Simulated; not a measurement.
**B3F: one candidate structure**

Aim: relax B3F from this start, Cu3Au (L1_2) type (Pm-3m, No. 221), and see where it ends.

Computed with an electronic-structure code (DFT PBE, scalar-relativistic, plane waves, PAW, unless a step's input says otherwise).

2 further runs of the same task are left out: 2 set aside as unsound or not needed.

### 1 The system as given

Symmetry: Pm-3m, No. 221, cubic system. The conventional cell has a = 3.085 Å, b = 3.085 Å, c = 3.085 Å, α = 90.00°, β = 90.00°, γ = 90.00°. B (site symmetry 4/mmm) has 8 B at 2.18 Å and 4 F at 2.18 Å as nearest neighbours. F (site symmetry m-3m) has 12 B at 2.18 Å as nearest neighbours.

Coordinates:

```
B F
1.0
     3.08476    0.00000    0.00000
     0.00000    3.08476    0.00000
     0.00000    0.00000    3.08476
B F
3 1
Direct
  0.00000 0.50000 0.50000
  0.50000 0.00000 0.50000
  0.50000 0.50000 0.00000
  0.00000 0.00000 0.00000
```

This is candidate A: Cu3Au (L1_2) type (Pm-3m, No. 221).

### 2 Probe: one point at the start (candidate A)

Contents of input.yaml:

```yaml
crystal:
  lattice:
    - [3.0847598198, 0.0, 0.0]
    - [0.0, 3.0847598198, 0.0]
    - [0.0, 0.0, 3.0847598198]
  atoms:
    - { symbol: B, position: [0.0, 0.5, 0.5] }
    - { symbol: B, position: [0.5, 0.0, 0.5] }
    - { symbol: B, position: [0.5, 0.5, 0.0] }
    - { symbol: F, position: [0.0, 0.0, 0.0] }
basis:
  ecutwfc: 420
kpoints:
  mp_grid: { grid: [6, 6, 6] }
hamiltonian:
  xc: pbe
scf:
  occupations: { method: gaussian, width: 0.1 }
  lower_state_search: "off"
output:
  forces: true
  stress: true
  eigenvalues: true
```

On the command line:

```bash
> dft run input.yaml --threads 1 --pin off --max-ram 2560MiB --backend cpu --events-out ev --progress --plain --runs-dir out
```

The log of the run (excerpt; [...] marks lines left out):

```text
Warning: RAYON_NUM_THREADS=1 ignored (pool sized by the plan → 1); use --threads N
[...]
Pseudopotentials: kind: paw
Pseudopotential: B, paw, valence charge 3, recommended cutoff 420 eV (normal), B.paw
Pseudopotential: F, paw, valence charge 7, recommended cutoff 420 eV (normal), F.paw
Functional definition: PBE
[...]
Crystal: 4 atoms, lattice volume = 29.354 Å³
Basis set: ecut = 420 eV, 587 PW (Γ), exchange–correlation on 48×48×48 points (8 copies of the dense FFT grid, shifted against one another)
Bands: 12, of which v1, the nominal top of the filled ones, is band 8 counted from 1 (7 counted from 0)
Symmetry: 48 space group operations
Space group: Pm-3m (ITA 221), of the structure as read, at distance tolerance 3.1e-5 Å
[...]
SCF converged after 6 iterations
Free energy (F): -1266.156938 eV
[...]
E sigma→0 (E₀):  -1266.153062 eV
Entropy (-TS):   -0.007751 eV (-1.938 meV/atom)
Fermi energy:    9.756353 eV
[...]
--- Forces (eV/Å), atoms counted from 1 ---
  atom   1  B      0.00000000     0.00000000    -0.00000000
  atom   2  B      0.00000000     0.00000000    -0.00000000
  atom   3  B      0.00000000     0.00000000     0.00000000
  atom   4  F     -0.00000000     0.00000000     0.00000000
[...]
--- Stress (GPa, compression-positive) ---
       18.579625      -0.000000       0.000000
       -0.000000      18.579625       0.000000
        0.000000       0.000000      18.579625
  P = ⅓ Tr σ = 18.5796 GPa (185.796 kbar)
--- Band table (eV; the first three rows and the last of 20) ---
  k-point 0: bands = ["-15.6351", "-1.8364", "2.2272", "2.2272", "2.2272", "9.5416", "9.5416", "9.5416", "10.5112", "10.5112", "16.0748", "16.0748"]
[...]
```

It took 1.1 s on 1 thread of Arm Neoverse N1, shared host; peak memory 0.25 GiB.

From the probe: pressure 18.6 GPa, largest force 0.00 eV/Å, gap on this mesh none (metal). Stress or forces are large, so a loose relaxation on a coarse mesh comes first.

(Continued in part 2 of 3.)
